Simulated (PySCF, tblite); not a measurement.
# C2H14GeSi3: geometry, infrared bands and NMR shifts

Wanted: the infrared bands and NMR shifts of C2H14GeSi3 (`CC[Si@H]([SiH3])[SiH2][GeH3]`), by calculation.

The runs use tblite 0.8.0 and PySCF 2.14.0, with density-fitted response routines of our own; the level of theory stands in each step. All values are computed, except where a source is named. Atoms count from 0, in the outputs and in this text.

## 1. The starting structure

20 atoms, charge 0, multiplicity 1; geometry from: force field or distance geometry start.

Bonds of the start (Å): C0–C1 1.52, C1–Si2 1.87, Si2–Si3 2.24, Si2–Si4 2.23, Si4–Ge5 2.31, C0–H6 1.11, C0–H7 1.11, C0–H8 1.11, C1–H9 1.11, C1–H10 1.10, Si2–H11 1.48, Si3–H12 1.46, Si3–H13 1.48, Si3–H14 1.47, Si4–H15 1.47, Si4–H16 1.47, Ge5–H17 1.55, Ge5–H18 1.54, Ge5–H19 1.55.

## 2. Geometry optimisation with GFN2-xTB

The job: settings as JSON, then the geometry in Å.

```
{"job": {"kind": "relax", "xc": "GFN2-xTB", "basis": "xTB"}, "charge": 0, "multiplicity": 1}
C     -1.902700    -1.759900    -0.050800
C     -1.044800    -0.902500    -0.974800
Si    -0.752400     0.797700    -0.241900
Si     0.444300     2.013300    -1.692600
Si     0.363100     0.650500     1.683700
Ge     2.314000    -0.523300     1.298300
H     -2.080500    -2.746000    -0.522200
H     -1.404300    -1.907000     0.933500
H     -2.890700    -1.271300     0.112500
H     -0.060800    -1.403000    -1.105700
H     -1.538300    -0.801800    -1.954500
H     -2.058200     1.458900    -0.012700
H     -0.288500     2.121300    -2.946000
H      1.737800     1.334500    -1.913500
H      0.675500     3.352600    -1.119800
H     -0.455200    -0.057600     2.683000
H      0.683700     2.005100     2.167700
H      3.117200    -0.640900     2.624000
H      1.965600    -1.935400     0.784400
H      3.169900     0.225400     0.244200
```

Run with:

```bash
OMP_NUM_THREADS=1 python probes_run.py task.json out
```

This one command runs all jobs of the session in turn.

Standard output:

```text
step      E/eV     max force
  0    -502.94527    1.205
  1    -503.04354    0.672
  2    -503.13383    0.542
  3    -503.17609    0.471
  4    -503.24429    0.528
  5    -503.28130    0.488
  6    -503.31532    0.395
  7    -503.33682    0.367
  8    -503.35697    0.327
  9    -503.36933    0.224
 10    -503.37577    0.238
 11    -503.38047    0.244
 12    -503.38532    0.223
 13    -503.38991    0.262
 14    -503.39371    0.218
 15    -503.39604    0.111
 16    -503.39715    0.064
 17    -503.39766    0.054
 18    -503.39811    0.073
 19    -503.39868    0.081
 20    -503.39938    0.082
 21    -503.40006    0.075
 22    -503.40055    0.054
 23    -503.40084    0.032
 24    -503.40102    0.025
 25    -503.40116    0.038
 26    -503.40130    0.043
 27    -503.40146    0.033
 28    -503.40165    0.036
 29    -503.40188    0.036
 30    -503.40216    0.066
 31    -503.40252    0.080
 32    -503.40294    0.069
 33    -503.40335    0.064
 34    -503.40372    0.051
 35    -503.40404    0.049
 36    -503.40437    0.045
 37    -503.40476    0.051
 38    -503.40512    0.041
 39    -503.40540    0.039
 40    -503.40561    0.038
 41    -503.40580    0.031
 42    -503.40599    0.034
 43    -503.40618    0.037
 44    -503.40636    0.032
 45    -503.40652    0.030
 46    -503.40668    0.033
 47    -503.40685    0.037
 48    -503.40701    0.038
 49    -503.40715    0.031
 50    -503.40728    0.031
 51    -503.40743    0.030
 52    -503.40757    0.036
 53    -503.40768    0.025
 54    -503.40776    0.024
 55    -503.40785    0.029
 56    -503.40798    0.041
 57    -503.40814    0.048
 58    -503.40827    0.032
 59    -503.40835    0.018
 60    -503.40840    0.024
 61    -503.40847    0.030
 62    -503.40856    0.034
 63    -503.40865    0.023
 64    -503.40871    0.016
 65    -503.40876    0.017
 66    -503.40880    0.022
 67    -503.40886    0.022
 68    -503.40892    0.018
 69    -503.40897    0.021
 70    -503.40904    0.023
 71    -503.40914    0.033
 72    -503.40926    0.032
 73    -503.40938    0.025
 74    -503.40948    0.025
 75    -503.40959    0.032
 76    -503.40975    0.040
 77    -503.40990    0.032
 78    -503.41001    0.020
 79    -503.41006    0.019
 80    -503.41012    0.025
 81    -503.41023    0.039
 82    -503.41039    0.042
 83    -503.41056    0.031
 84    -503.41067    0.033
 85    -503.41076    0.032
 86    -503.41088    0.030
 87    -503.41110    0.051
 88    -503.41144    0.061
 89    -503.41176    0.046
 90    -503.41195    0.040
 91    -503.41204    0.033
 92    -503.41211    0.023
 93    -503.41220    0.027
 94    -503.41228    0.022
 95    -503.41233    0.024
 96    -503.41238    0.022
 97    -503.41245    0.024
 98    -503.41256    0.035
 99    -503.41273    0.041
100    -503.41295    0.036
101    -503.41313    0.025
102    -503.41324    0.021
103    -503.41333    0.020
104    -503.41342    0.019
105    -503.41355    0.025
106    -503.41374    0.034
107    -503.41394    0.032
108    -503.41414    0.033
109    -503.41428    0.026
110    -503.41441    0.025
111    -503.41455    0.026
112    -503.41474    0.031
113    -503.41504    0.041
114    -503.41542    0.042
115    -503.41577    0.036
116    -503.41599    0.023
117    -503.41607    0.020
118    -503.41614    0.023
119    -503.41622    0.018
120    -503.41637    0.026
121    -503.41644    0.028
122    -503.41656    0.025
123    -503.41661    0.014
124    -503.41664    0.010
125    -503.41667    0.012
126    -503.41670    0.019
127    -503.41674    0.019
128    -503.41677    0.012
129    -503.41680    0.010
```

The steps of the relaxation: (not every step is listed)

```
step  energy from step 0 (eV)  largest force (eV/Å)
   0                   0.0000                1.2050
   1                  -0.0983                0.6716
   2                  -0.1886                0.5417
   3                  -0.2308                0.4713
   4                  -0.2990                0.5281
   5                  -0.3360                0.4882
   6                  -0.3700                0.3953
   7                  -0.3915                0.3671
   8                  -0.4117                0.3274
  19                  -0.4534                0.0811
  30                  -0.4569                0.0656
  41                  -0.4605                0.0313
  52                  -0.4623                0.0356
  63                  -0.4634                0.0233
  74                  -0.4642                0.0248
  85                  -0.4655                0.0321
  96                  -0.4671                0.0220
 107                  -0.4687                0.0323
 118                  -0.4709                0.0225
 124                  -0.4714                0.0104
 125                  -0.4714                0.0124
 126                  -0.4714                0.0189
 127                  -0.4715                0.0192
 128                  -0.4715                0.0122
 129                  -0.4715                0.0100
```

Close pairs (by a distance rule), those that changed most:

```
   bond  before (Å)  after (Å)  change (Å)
Si2–Si4       2.230      2.335      +0.105
Si2–Si3       2.239      2.324      +0.085
Ge5–H17       1.554      1.502      -0.052
Ge5–H19       1.551      1.504      -0.047
 C1–Si2       1.874      1.918      +0.044
Ge5–H18       1.543      1.504      -0.039
Si4–Ge5       2.309      2.341      +0.032
  C0–H8       1.114      1.088      -0.026
```

The final coordinates are the input of the step that follows.

## 3. Harmonic vibrations with GFN2-xTB

The job: settings as JSON, then the geometry in Å.

```
{"job": {"kind": "ir", "xc": "GFN2-xTB", "basis": "xTB"}, "charge": 0, "multiplicity": 1}
C     -1.681543    -1.804953    -0.035197
C     -1.015608    -0.850261    -1.016622
Si    -0.783347     0.915740    -0.305545
Si     0.281834     2.232140    -1.897535
Si     0.345703     0.707851     1.727498
Ge     2.153079    -0.767815     1.535919
H     -1.819396    -2.790698    -0.478166
H     -1.073834    -1.920764     0.862555
H     -2.657815    -1.427786     0.262301
H     -0.042298    -1.258586    -1.301726
H     -1.611090    -0.808461    -1.930912
H     -2.156837     1.407165    -0.047798
H     -0.442882     2.375619    -3.162611
H      1.604550     1.699655    -2.238110
H      0.492524     3.586177    -1.380472
H     -0.470579     0.254607     2.862763
H      0.892179     2.002028     2.159517
H      3.024040    -0.961620     2.744768
H      1.805640    -2.182422     1.162642
H      3.150532    -0.396938     0.473694
```

Standard output:

```text
mode    cm-1     km/mol
  1      16.9      0.10
  2      28.2      0.29
  3      37.6      0.00
  4      55.6      0.44
  5      70.7      0.17
  6      92.5      1.68
  7     105.8      2.22
  8     157.9      4.13
  9     238.5      1.05
 10     272.3     11.33
 11     312.1     32.72
 12     326.2     14.56
 13     366.1     14.81
 14     378.8      7.74
 15     397.9     21.63
 16     424.0     26.15
 17     434.7      4.08
 18     492.1      0.74
 19     563.3     30.84
 20     569.5    648.47
 21     615.4    154.67
 22     627.0    272.32
 23     684.3     17.80
 24     738.7     74.98
 25     781.8    556.46
 26     801.6    368.10
 27     811.7    148.30
 28     823.2    276.25
 29     848.5    230.51
 30     899.4    138.18
 31     901.1    121.62
 32     976.4      9.52
 33    1016.7      7.14
 34    1074.2     12.91
 35    1244.5      1.77
 36    1285.2      0.73
 37    1419.6      2.00
 38    1484.5      0.77
 39    1504.3      0.79
 40    1512.1      4.13
 41    1907.1    243.56
 42    1999.1    447.50
 43    2001.5    561.04
 44    2079.2    292.15
 45    2176.5    410.04
 46    2180.9    173.96
 47    2227.0    350.53
 48    2235.6    332.56
 49    2239.5    255.73
 50    2944.9     42.43
 51    2967.4     21.12
 52    2995.9     63.45
 53    3009.5     38.46
 54    3028.3     25.01
```

Which atoms move in the most intense modes:

```
cm⁻¹  km/mol                         atoms
 570   648.5            H11 57 %, H15 23 %
 782   556.5  H13 29 %, H14 29 %, H12 28 %
 802   368.1  H15 30 %, H16 30 %, H17 10 %
1999   447.5            H18 57 %, H19 39 %
2002   561.0            H17 66 %, H19 25 %
2176   410.0            H15 71 %, H16 24 %
2227   350.5                      H13 92 %
2236   332.6                      H12 87 %
```

## 4. Nuclear shieldings: PBE0/pcSseg-1

Settings changed since step 3:

```diff
@@ -1,2 +1,2 @@
-{"job": {"kind": "ir", "xc": "GFN2-xTB", "basis": "xTB"}, "charge": 0, "multiplicity": 1}
+{"job": {"kind": "nmr", "xc": "PBE0", "basis": "pcSseg-1"}, "charge": 0, "multiplicity": 1}
 C     -1.681543    -1.804953    -0.035197
```

Level: GIAO PBE0/pcSseg-1 NMR shielding, non-relativistic, gas phase.

Standard output:

```text
coarse grid: 71624 points
cycle   1  E = -3029.0517535512  dE = -6.759e-01  |g| = 8.775e-01  |ddm| = 3.937e+00
cycle   2  E = -3029.0301483157  dE =  2.161e-02  |g| = 8.667e-01  |ddm| = 9.031e-01
cycle   3  E = -3029.1126954303  dE = -8.255e-02  |g| = 9.072e-02  |ddm| = 6.066e-01
cycle   4  E = -3029.1142356221  dE = -1.540e-03  |g| = 3.025e-02  |ddm| = 1.142e-01
cycle   5  E = -3029.1144650861  dE = -2.295e-04  |g| = 5.098e-03  |ddm| = 3.423e-02
cycle   6  E = -3029.1144701759  dE = -5.090e-06  |g| = 9.331e-04  |ddm| = 6.135e-03
final grid: 146440 points
cycle   7  E = -3029.1144506142  dE = -2.061e-07  |g| = 1.068e-03  |ddm| = 4.787e-03
cycle   8  E = -3029.1144505677  dE =  4.642e-08  |g| = 1.357e-03  |ddm| = 3.113e-03
cycle   9  E = -3029.1144509078  dE = -3.400e-07  |g| = 1.017e-04  |ddm| = 1.417e-03
cycle  10  E = -3029.1144509110  dE = -3.178e-09  |g| = 1.128e-05  |ddm| = 1.930e-04
cycle  11  E = -3029.1144509110  dE = -2.456e-11  |g| = 5.035e-06  |ddm| = 2.257e-05
converged SCF energy = -3029.1144509110

GIAO shielding tensors (ppm)
atom      isotropic    diamagn.    paramagn.     s11        s22        s33       span
  0 C      171.216     247.873     -76.657    162.602    164.976    186.070     23.468
  1 C      179.682     254.193     -74.511    172.243    179.589    187.215     14.972
  2 Si     422.447     881.882    -459.435    387.547    404.933    474.861     87.315
  3 Si     464.881     880.438    -415.557    448.424    463.447    482.772     34.348
  4 Si     472.011     881.209    -409.198    460.930    464.662    490.442     29.512
  5 Ge    1711.664    2758.110   -1046.446   1682.861   1700.814   1751.318     68.457
  6 H       30.126      28.879       1.247     24.960     26.851     38.567     13.607
  7 H       30.706      31.783      -1.077     25.109     31.864     35.144     10.034
  8 H       30.680      30.066       0.614     26.382     28.551     37.106     10.724
  9 H       31.019      34.265      -3.246     28.114     29.032     35.910      7.797
 10 H       30.739      31.789      -1.050     24.742     29.494     37.980     13.238
 11 H       27.649      30.482      -2.833     24.659     25.048     33.241      8.583
 12 H       28.196      29.044      -0.848     24.424     25.728     34.435     10.011
 13 H       28.256      29.653      -1.397     24.318     27.407     33.042      8.724
 14 H       28.298      28.995      -0.697     24.429     26.140     34.326      9.897
 15 H       27.952      29.548      -1.596     24.203     25.312     34.342     10.139
 16 H       28.255      29.601      -1.346     24.250     25.822     34.693     10.443
 17 H       28.447      29.111      -0.665     21.616     22.068     41.656     20.040
 18 H       28.589      30.596      -2.008     21.200     24.635     39.932     18.733
 19 H       28.624      30.508      -1.884     21.481     23.981     40.408     18.926
```

It took 77 s on 1 thread of Arm Neoverse N1, shared host; peak memory 0.95 GiB.

The references, computed at this level on geometries of the same kind, shield at (ppm): 1H TMS 31.72, 13C TMS 186.9, 29Si TMS 349.2, 73Ge GeMe4 1331. Their shielding less the atom's gives the shift. The references are single molecules in the gas phase. Atoms listed in one row are averaged.

```
        atoms                              environment  σ (ppm)  δ (ppm)
           C0                            methyl carbon    171.2     15.7
           C1                     sp3 CH2 bonded to Si    179.7      7.2
          H11  hydrogen on a silicon bonded to C, 2 Si    27.65     4.07
          H15   hydrogen on a silicon bonded to Ge, Si    27.95     3.76
H12, H13, H14       hydrogen on a silicon bonded to Si    28.25     3.47
          H16   hydrogen on a silicon bonded to Ge, Si    28.26     3.46
H17, H18, H19     hydrogen on a germanium bonded to Si    28.55     3.16
   H6, H7, H8              hydrogen on a methyl carbon    30.50     1.21
          H10      hydrogen on an sp3 CH2 bonded to Si    30.74     0.98
           H9      hydrogen on an sp3 CH2 bonded to Si    31.02     0.70
          Si2             silicon bonded to C, 2 Si, H    422.4    -73.3
          Si3                silicon bonded to Si, 3 H    464.9   -115.7
          Si4            silicon bonded to Ge, Si, 2 H    472.0   -122.9
          Ge5              germanium bonded to Si, 3 H     1712     -381
```

The run also stored atomic charges by several schemes (e):

```
atoms  Mulliken    IAO  Hirshfeld  ESP fit
   C0     -0.28  -0.40      -0.12    -0.27
   C1     -0.56  -0.50      -0.15    -0.01
  Si2      0.10   0.32       0.19     0.13
  Si3      0.25   0.29       0.21     0.11
  Si4      0.16   0.16       0.15     0.12
  Ge5     -0.16   0.18       0.19     0.14
```

Mayer bond orders: C0–C1 1.05, C1–Si2 0.90, Si2–Si3 0.92, Si2–Si4 0.87, Si4–Ge5 0.88.

## 5. What came out

| quantity | value |
| --- | --- |
| strongest single infrared mode (GFN2-xTB) | 570 cm⁻¹, 648 km/mol |
| zero-point energy (GFN2-xTB) | 84.9 kcal/mol |
| 13C shifts against TMS (PBE0/pcSseg-1) | 15.7, 7.2 ppm |
| 1H shifts against TMS (PBE0/pcSseg-1, means over atoms taken as alike) | 4.07, 3.76, 3.47, 3.46, 3.16, 1.21, 0.98, 0.70 ppm |
| 29Si shifts against TMS (PBE0/pcSseg-1) | -73.3, -115.7, -122.9 ppm |
| 73Ge shifts against GeMe4 (PBE0/pcSseg-1) | -381 ppm |

What this shows: Over 129 steps the energy fell by 0.472 eV; of the close pairs, Si2–Si4 changed most, 2.230 to 2.335 Å. No mode is imaginary among the 54: a minimum at this level. The strongest single mode, at 570 cm⁻¹, moves mainly H11. Unscaled tight-binding wavenumbers are off by several per cent, some by more. Its intensities can rank the bands wrongly. At PBE0/pcSseg-1: Shielding is most anisotropic at Si2 (span 87 ppm, paramagnetic term -459 ppm). Spin-orbit coupling is left out, which matters for shieldings and couplings at and beside the heavy atoms.
